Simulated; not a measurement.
# Li2GeS2: a trial structure relaxed, part 2 of 2

Where does Li2GeS2 go from the start given, LiCu2P2 type (I4/mmm, No. 139)?

DFT PBE, scalar-relativistic, plane waves, PAW.

## (4) Full relaxation

The input, input.yaml:

```yaml
crystal:
  lattice:
    - [-1.8361452961, 1.8361452961, 6.2222262466]
    - [1.8361452961, -1.8361452961, 6.2222262466]
    - [1.8361452961, 1.8361452961, -6.2222262466]
  atoms:
    - { symbol: Li, position: [0.75, 0.25, 0.5] }
    - { symbol: Li, position: [0.25, 0.75, 0.5] }
    - { symbol: Ge, position: [0.0, 0.0, 0.0] }
    - { symbol: S, position: [0.3734137567, 0.3734137567, 0.0] }
    - { symbol: S, position: [0.6265862433, 0.6265862433, 0.0] }
basis:
  ecutwfc: 420
kpoints:
  mp_grid: { grid: [10, 10, 10] }
hamiltonian:
  xc: pbe
scf:
  occupations: { method: gaussian, width: 0.02 }
output:
  forces: true
  stress: true
  eigenvalues: true
relax:
  adjacent_minimum: "off"
  f_tol: 0.01
  max_steps: 80
  cell: { stress_tol: 0.05 }
```

Started as:

```console
> dft run input.yaml --threads 1 --pin off --max-ram 2560MiB --backend cpu --events-out ev --progress --plain --runs-dir out
```

Log:

```text
Warning: RAYON_NUM_THREADS=1 ignored (pool sized by the plan → 1); use --threads N
basis.fft_grid_basis auto: the FFT boxes are laid along the combinations [[1, 0, 1], [0, 1, 1], [0, 0, 1]] of the cell's own vectors, 3.672, 3.672 and 6.742 Å long. The dense box has 25×25×48 points. Along the cell's own vectors, as sized, it would have 48×48×48, 3.69 times as many. Of the 16 symmetry operations that the crystal satisfies within crystal.symmetry.tolerance (time reversal apart; of a slab, those that keep its plane) the dense box along the cell's own vectors carries 16, and the one as laid loses 12 of those. basis.fft_grid_basis: typed keeps the cell's own vectors: state it where this run's energies or levels are differenced outside the engine with another run's, or held beside a run that keeps those vectors.
Engine: dft, x86_64-unknown-linux-gnu
Pseudopotentials: kind: paw
Pseudopotential: Li, paw, valence charge 3, recommended cutoff 420 eV (normal), Li.paw
Pseudopotential: Ge, paw, valence charge 14, recommended cutoff 420 eV (normal), Ge.paw
Pseudopotential: S, paw, valence charge 6, recommended cutoff 420 eV (normal), S.paw
Functional definition: PBE
  parameter kappa = 0.804
  parameter beta = 0.06672455060314922
  exchange = pbe_x(kappa = kappa, mu = beta*pi^2/3)
  correlation = pbe_c(beta = beta)
Crystal: 5 atoms, lattice volume = 83.911 Å³
Basis set: ecut = 420 eV, 1641 PW (Γ), FFT grids on a1+a3, a2+a3, a3, exchange–correlation on 50×50×96 points (8 copies of the dense FFT grid, shifted against one another)
Bands: 21, of which v1, the nominal top of the filled ones, is band 16 counted from 1 (15 counted from 0)
Symmetry: 16 space group operations
Space group: I4/mmm (ITA 139), of the structure as read, at distance tolerance 4.4e-5 Å
k-points: 102 of 1000
Non-local potential: Li, projectors of the file, l = 0: 3, l = 1: 2, l = 2: 1
Non-local potential: Ge, projectors of the file, l = 0: 2, l = 1: 2, l = 2: 3, l = 3: 1
Non-local potential: S, projectors of the file, l = 0: 2, l = 1: 2, l = 2: 2
PAW form: soft (Blöchl's): semilocal exchange-correlation on the pseudo side does not see the compensation charge
PAW one-centre angular grid: Li, 110 points (default); XC on 64 Gauss nodes
PAW one-centre angular grid: Ge, 590 points (default); XC on 64 Gauss nodes
PAW one-centre angular grid: S, 110 points (default); XC on 64 Gauss nodes
Initial density: superposition of atomic densities (neutral atoms: chi_scale 0, normalization atom), corrected by the library's trained network
Initial wavefunctions: pseudopotential atomic-orbital guess
Functional: x = pbe(κ = 0.804, μ = 0.2195149727645171), c = pbe(β = 0.06672455060314922)
SCF iter   1: F=—  HF=-6511.558529 eV  |F-HF|=—  |Δ(HF+E_count)|=         —  Δρ=2.16e-3  dr2=5.56e-3  ethr=1.77e-3  ⟨swp⟩=6.4  Hψ=9967  notcnv=0
preconditioner: auto → Resta (q_TF=auto, 2.323 Å⁻¹)  ε∞=4.9  [insulator: Δε(μ)=0.734 eV  Ē_g=8.750 eV  σ=0.020 eV  W_gap=1.00  n_scr=20 (ndim 8)  ℏωp=17.2 eV  f_vac=0.000  D(μ)=0.00/eV (n_scr^D=0)  ε∞_Penn≈4.9]
SCF iter   2: F=—  HF=-6511.556419 eV  |F-HF|=—  |Δ(HF+E_count)|=   2.11e-3  Δρ=8.35e-4  dr2=4.48e-4  ethr=1.74e-5  ⟨swp⟩=2.0  Hψ=4065  notcnv=0  defer=71
SCF iter   3: F=—  HF=-6511.556529 eV  |F-HF|=—  |Δ(HF+E_count)|=   1.10e-4  Δρ=3.27e-4  dr2=6.60e-5  ethr=1.40e-6  ⟨swp⟩=2.4  Hψ=2734  notcnv=0  defer=71
SCF iter   4: F=—  HF=-6511.556460 eV  |F-HF|=—  |Δ(HF+E_count)|=   6.86e-5  Δρ=4.54e-5  dr2=2.49e-6  ethr=2.06e-7  ⟨swp⟩=2.1  Hψ=2834  notcnv=0  defer=71
SCF iter   5: F=—  HF=-6511.556461 eV  |F-HF|=—  |Δ(HF+E_count)|=   7.68e-7  Δρ=1.61e-5  dr2=1.96e-7  ethr=7.78e-9  ⟨swp⟩=2.0  Hψ=3342  notcnv=0  defer=71
SCF iter   6: F=-6511.556461 eV  HF=-6511.556461 eV  |F-HF|=1.98e-8  |Δ(HF+E_count)|=   8.24e-8  Δρ=6.20e-6  dr2=3.03e-8  ethr=3.13e-10  ⟨swp⟩=7.1  Hψ=8760  notcnv=0
SCF 1 converged in 6 iterations: F = -6511.556461 eV  dr2 = 3.03e-8
relax step   1: F+E_penalty+E_count = -6511.55646118 eV  Δ(F+E_penalty+E_count) = +0.000e0 eV  max|allowed force component| = 2.767e-2 eV/Å  Δτ_max = 0.0000 Å  P = -0.007 GPa  Ω = 83.911 Å³  (6 SCF iters, dr2 threshold 1.00e-7 eV, accepted)
Crystal: 5 atoms, lattice volume = 84.038 Å³
Initial density: handed on by an earlier stage of this run
Initial wavefunctions: those handed on with the density
iter 1 solved again at ethr=4.61e-8 eV; its pass at ethr=3.10e-3 eV (dr2=1.47e-5 eV) is discarded
SCF iter   1: F=—  HF=-6511.556516 eV  |F-HF|=—  |Δ(HF+E_count)|=         —  Δρ=1.30e-4  dr2=1.74e-5  ethr=4.61e-8  ⟨swp⟩=2.0  Hψ=11746  notcnv=0
preconditioner: auto → Resta (q_TF=auto, 2.323 Å⁻¹)  ε∞=4.9  [insulator: Δε(μ)=0.709 eV  Ē_g=8.725 eV  σ=0.020 eV  W_gap=1.00  n_scr=20 (ndim 8)  ℏωp=17.2 eV  f_vac=0.000  D(μ)=0.00/eV (n_scr^D=0)  ε∞_Penn≈4.9]
SCF iter   2: F=—  HF=-6511.556415 eV  |F-HF|=—  |Δ(HF+E_count)|=   1.00e-4  Δρ=6.75e-5  dr2=3.90e-6  ethr=4.61e-8  ⟨swp⟩=2.0  Hψ=2734  notcnv=0
SCF iter   3: F=—  HF=-6511.556415 eV  |F-HF|=—  |Δ(HF+E_count)|=   3.64e-7  Δρ=1.53e-5  dr2=2.22e-7  ethr=1.22e-8  ⟨swp⟩=2.0  Hψ=2738  notcnv=0
SCF iter   4: F=-6511.556415 eV  HF=-6511.556415 eV  |F-HF|=4.82e-8  |Δ(HF+E_count)|=   9.55e-9  Δρ=6.00e-6  dr2=2.81e-8  ethr=1.50e-10  ⟨swp⟩=4.0  Hψ=7070  notcnv=0
SCF 2 converged in 4 iterations: F = -6511.556415 eV  dr2 = 2.81e-8
relax step   2: F+E_penalty+E_count = -6511.55641485 eV  Δ(F+E_penalty+E_count) = +4.633e-5 eV  max|allowed force component| = 2.185e-2 eV/Å  Δτ_max = 0.0050 Å  P = -0.068 GPa  Ω = 84.038 Å³  energy of the carried Pulay correction = -6.630e-6 eV  (4 SCF iters, dr2 threshold 4.79e-8 eV, rejected (line search))
Crystal: 5 atoms, lattice volume = 83.957 Å³
iter 1 solved again at ethr=3.00e-8 eV; its pass at ethr=3.10e-3 eV (dr2=9.61e-6 eV) is discarded
SCF iter   1: F=—  HF=-6511.556640 eV  |F-HF|=—  |Δ(HF+E_count)|=         —  Δρ=7.88e-5  dr2=1.18e-5  ethr=3.00e-8  ⟨swp⟩=2.0  Hψ=11411  notcnv=0
preconditioner: auto → Resta (q_TF=auto, 2.323 Å⁻¹)  ε∞=4.9  [insulator: Δε(μ)=0.693 eV  Ē_g=8.729 eV  σ=0.020 eV  W_gap=1.00  n_scr=20 (ndim 8)  ℏωp=17.2 eV  f_vac=0.000  D(μ)=0.00/eV (n_scr^D=0)  ε∞_Penn≈4.9]
SCF iter   2: F=—  HF=-6511.556536 eV  |F-HF|=—  |Δ(HF+E_count)|=   1.04e-4  Δρ=3.80e-5  dr2=1.83e-6  ethr=3.00e-8  ⟨swp⟩=2.0  Hψ=2740  notcnv=0
SCF iter   3: F=—  HF=-6511.556535 eV  |F-HF|=—  |Δ(HF+E_count)|=   1.01e-6  Δρ=1.25e-5  dr2=1.35e-7  ethr=5.72e-9  ⟨swp⟩=2.0  Hψ=2740  notcnv=0
SCF iter   4: F=—  HF=-6511.556535 eV  |F-HF|=—  |Δ(HF+E_count)|=   1.15e-8  Δρ=4.86e-6  dr2=1.88e-8  ethr=4.22e-10  ⟨swp⟩=2.0  Hψ=3379  notcnv=0
SCF iter   5: F=—  HF=-6511.556535 eV  |F-HF|=—  |Δ(HF+E_count)|=   4.74e-9  Δρ=1.53e-6  dr2=1.14e-9  ethr=5.89e-11  ⟨swp⟩=2.0  Hψ=3559  notcnv=0
SCF iter   6: F=—  HF=-6511.556535 eV  |F-HF|=—  |Δ(HF+E_count)|=  8.21e-10  Δρ=3.09e-7  dr2=7.33e-11  ethr=3.57e-12  ⟨swp⟩=2.0  Hψ=3564  notcnv=0
SCF iter   7: F=-6511.556535 eV  HF=-6511.556535 eV  |F-HF|=6.37e-12  |Δ(HF+E_count)|=  4.82e-11  Δρ=8.16e-8  dr2=5.55e-12  ethr=1.00e-12  ⟨swp⟩=4.0  Hψ=6441  notcnv=0
SCF 3 converged in 7 iterations: F = -6511.556535 eV  dr2 = 5.55e-12
relax step   3: F+E_penalty+E_count = -6511.55653511 eV  Δ(F+E_penalty+E_count) = -7.393e-5 eV  max|allowed force component| = 3.051e-3 eV/Å  Δτ_max = 0.0026 Å  P = -0.025 GPa  Ω = 83.957 Å³  energy of the carried Pulay correction = -2.367e-6 eV  (7 SCF iters, accepted)
Initial wavefunctions: pseudopotential atomic-orbital guess (no wavefunctions were taken with the density)
iter 1 solved again at ethr=1.86e-7 eV; its pass at ethr=3.10e-3 eV (dr2=5.96e-5 eV) is discarded
SCF iter   1: F=—  HF=-6511.556424 eV  |F-HF|=—  |Δ(HF+E_count)|=         —  Δρ=1.38e-4  dr2=3.31e-7  ethr=1.86e-7  ⟨swp⟩=3.0  Hψ=15215  notcnv=0
preconditioner: auto → Resta (q_TF=auto, 2.323 Å⁻¹)  ε∞=4.9  [insulator: Δε(μ)=0.694 eV  Ē_g=8.729 eV  σ=0.020 eV  W_gap=1.00  n_scr=20 (ndim 8)  ℏωp=17.2 eV  f_vac=0.000  D(μ)=0.00/eV (n_scr^D=0)  ε∞_Penn≈4.9]
SCF iter   2: F=—  HF=-6511.556483 eV  |F-HF|=—  |Δ(HF+E_count)|=   5.88e-5  Δρ=6.98e-5  dr2=8.42e-8  ethr=1.04e-9  ⟨swp⟩=2.0  Hψ=3774  notcnv=0
SCF iter   3: F=—  HF=-6511.556537 eV  |F-HF|=—  |Δ(HF+E_count)|=   5.43e-5  Δρ=7.30e-7  dr2=1.74e-10  ethr=2.63e-10  ⟨swp⟩=2.3  Hψ=2946  notcnv=0
SCF iter   4: F=-6511.556537 eV  HF=-6511.556537 eV  |F-HF|=7.82e-11  |Δ(HF+E_count)|=   1.86e-9  Δρ=2.58e-7  dr2=3.25e-11  ethr=1.00e-12  ⟨swp⟩=4.1  Hψ=6983  notcnv=0
SCF 4 converged in 4 iterations: F = -6511.556537 eV  dr2 = 3.25e-11
relax step   4: F+E_penalty+E_count = -6511.55653698 eV  Δ(F+E_penalty+E_count) = -1.871e-6 eV  max|allowed force component| = 3.051e-3 eV/Å  Δτ_max = 0.0000 Å  P = -0.025 GPa  Ω = 83.957 Å³  stress off target by 3.85e-2 GPa  SCF on the basis re-selected at this cell (its energy is not comparable with the rows above)  (4 SCF iters)
basis re-selected at this cell: Δ(F+E_penalty+E_count) = -1.871e-6 eV, ΔP = -0.000 GPa vs the last step (what re-selecting the basis moved, of the pressure what is left beyond the Pulay correction that the steps carried, after the strain that the cell walked since its last selection, with what the two solves' SCF thresholds leave and, on support functions, any second-order correction that the steps lacked; it is no measure of the basis error at this ecutwfc). This SCF's stress stands 3.85e-2 GPa from its target on what of the cell is left free (relax.cell.stress_tol is 5.00e-2 GPa) and its largest allowed force component is 3.05e-3 eV/Å (relax.f_tol is 1.00e-2 eV/Å): within both
SCF converged after 4 iterations
Free energy (F): -6511.556537 eV
Harris-Foulkes:  -6511.556537 eV  (|F-HF|=7.82e-11)
Internal energy: -6511.556537 eV  (E = F + TS)
E sigma→0 (E₀):  -6511.556537 eV
Fermi energy:    5.601697 eV
--- Per-component energies (eV) ---
  E_band       = -339.483865
  E_kinetic    = 366.318733
  E_local      = -3018.071463  (includes V_loc(G=0)·N_el)
  E_nonlocal   = 402.281629
  E_hartree    = 1255.708813
  E_xc         = -291.413315
  E_vxc        = -266.988383  (∫ρ·V_xc dr)
  E_paw        = -3255.119475  (= ΣΔE_a)
  E_vpaw       = -334.442307  (= ΣTr[D̂ρ^β])
  E_aug_tail   = 0.000377  (compensation charges beyond the density's cutoff)
  E_ewald      = -1971.261835
  E_smearing   = -0.000000  (= −TS)
  E_closure    = 0.000000  (closes the sum)
  Σ components = -6511.556537   (vs F -6511.556537, Δ=0.00e0)
--- Forces (eV/Å), atoms counted from 1 ---
  atom   1  Li     0.00000000    -0.00000000     0.00000000
  atom   2  Li    -0.00000000     0.00000000     0.00000000
  atom   3  Ge    -0.00000000     0.00000000     0.00000000
  atom   4  S     -0.00000000    -0.00000000    -0.00305113
  atom   5  S     -0.00000000     0.00000000     0.00305113
  max |Σ_I F_I| component: 2.52e-17 eV/Å
--- Stress (GPa, compression-positive) ---
       -0.018215       0.000000       0.000000
        0.000000      -0.018215       0.000000
       -0.000000       0.000000      -0.038513
  P = ⅓ Tr σ = -0.0250 GPa (-0.250 kbar)
--- Band table (eV; the first three rows and the last of 102) ---
  k-point 0: bands = ["-39.2732", "-39.1994", "-19.5986", "-19.5959", "-19.5858", "-19.5858", "-19.5820", "-7.1688", "-6.0010", "-1.7448", "3.1396", "4.1014", "4.1014", "4.3388", "4.3388", "4.5492", "7.2037", "9.6504", "9.6504", "10.6146", "12.3191"]
  k-point 1: bands = ["-39.2695", "-39.2027", "-19.5971", "-19.5953", "-19.5862", "-19.5861", "-19.5827", "-7.0441", "-5.9329", "-1.7769", "2.5066", "3.4373", "3.7152", "4.1605", "4.9096", "5.1485", "7.6543", "8.9277", "9.3001", "11.4988", "12.2370"]
  k-point 2: bands = ["-39.2598", "-39.2115", "-19.5938", "-19.5931", "-19.5871", "-19.5869", "-19.5845", "-6.7048", "-5.7592", "-1.8566", "2.0605", "2.6773", "2.9152", "3.7435", "5.1425", "5.2549", "8.3211", "8.3740", "8.7716", "11.5682", "11.8014"]
  k-point 101: bands = ["-39.2732", "-39.1994", "-19.5986", "-19.5959", "-19.5858", "-19.5858", "-19.5820", "-7.0095", "-6.2659", "-1.5516", "3.5983", "3.6093", "3.6093", "4.2804", "5.1110", "5.1110", "6.7238", "8.9760", "8.9760", "10.0750", "10.9100"]
--- Relaxed structure (3 steps of the walk, 2 accepted, 1 SCFs on fresh bases) ---
  F+E_penalty+E_count = -6511.55653698 eV   max|allowed force component| = 3.051e-3 eV/Å   (the final SCF, on the basis selected at the relaxed cell)
  cell:  # Å, volume = 83.9565 Å³
    - [-1.8362856914926724, 1.8362856914926724, 6.224634272699616]
    - [1.8362856914926724, -1.8362856914926724, 6.224634272699616]
    - [1.8362856914926724, 1.8362856914926724, -6.224634272699616]
  atoms:
    - { symbol: Li, position: [0.7500000000000001, 0.24999999999999997, 0.5000000000000001] }
    - { symbol: Li, position: [0.24999999999999997, 0.7500000000000001, 0.5000000000000001] }
    - { symbol: Ge, position: [-1.393973320179984e-20, -1.3939733201799833e-20, -1.384873727095443e-35] }
    - { symbol: S, position: [0.373205339761523, 0.373205339761523, 7.989131394457053e-36] }
    - { symbol: S, position: [0.6267946602384769, 0.6267946602384769, -1.3391075753446974e-35] }
```

It took 20 s on 1 thread of Intel Xeon 6975P-C (Granite Rapids), shared host; peak memory 0.49 GiB.

The steps of the relaxation:

| step | E - E(step 1) (eV/cell) | largest force component (eV/Å) | pressure (GPa) | volume (Å³) |
| --- | --- | --- | --- | --- |
| 1 | 0.0000 | 0.0277 | -0.01 | 83.91 |
| 2 | 0.0000 | 0.0218 | -0.07 | 84.04 |
| 3 | -0.0001 | 0.0031 | -0.02 | 83.96 |
| 4 | -0.0001 | 0.0031 | -0.02 | 83.96 |

Step 1 is the start. Step 4 repeats the geometry before it on a plane-wave basis chosen anew for that cell, so its energy need not be comparable with the rows above. Step 2 was tried and not accepted.

Lengths and angles in the start's conventional setting:

|  | before | after | change |
| --- | --- | --- | --- |
| a (Å) | 3.672 | 3.673 | 0.0 % |
| b (Å) | 3.672 | 3.673 | 0.0 % |
| c (Å) | 12.444 | 12.449 | 0.0 % |
| volume (Å³/atom) | 16.78 | 16.79 | +0.1 % |
| shortest distance (Å) | 2.394 | 2.393 | 0.0 % |
| space group (0.01 Å) | I4/mmm | I4/mmm | same |

The run keeps the 16 symmetry operations of the start, so it could not have lowered the symmetry.

## (5) Results

The summary covers parts 1 to 2. Changes of volume or cell count from the first structure of part 1.

Formation energies count from the elements, computed with the same settings in runs not shown here.

| quantity | value |
| --- | --- |
| cell (conventional) | a = 3.673 Å, b = 3.673 Å, c = 12.449 Å, α = 90.00°, β = 90.00°, γ = 90.00° |
| space group | I4/mmm (No. 139) |
| volume | 16.79 Å³/atom |
| gap on the mesh | 0.69 eV |
| formation energy from the elements | -0.617 eV/atom |

**Reading.** The space group stayed I4/mmm, and from the first guess the volume went from 16.65 to 16.79 Å³/atom. With -0.62 eV/atom it lies under the elements, which doesn't yet make it stable against other compounds of them.

These are semilocal Kohn-Sham gaps, which aren't the measured quantity. Such gaps usually fall short of the measured ones.
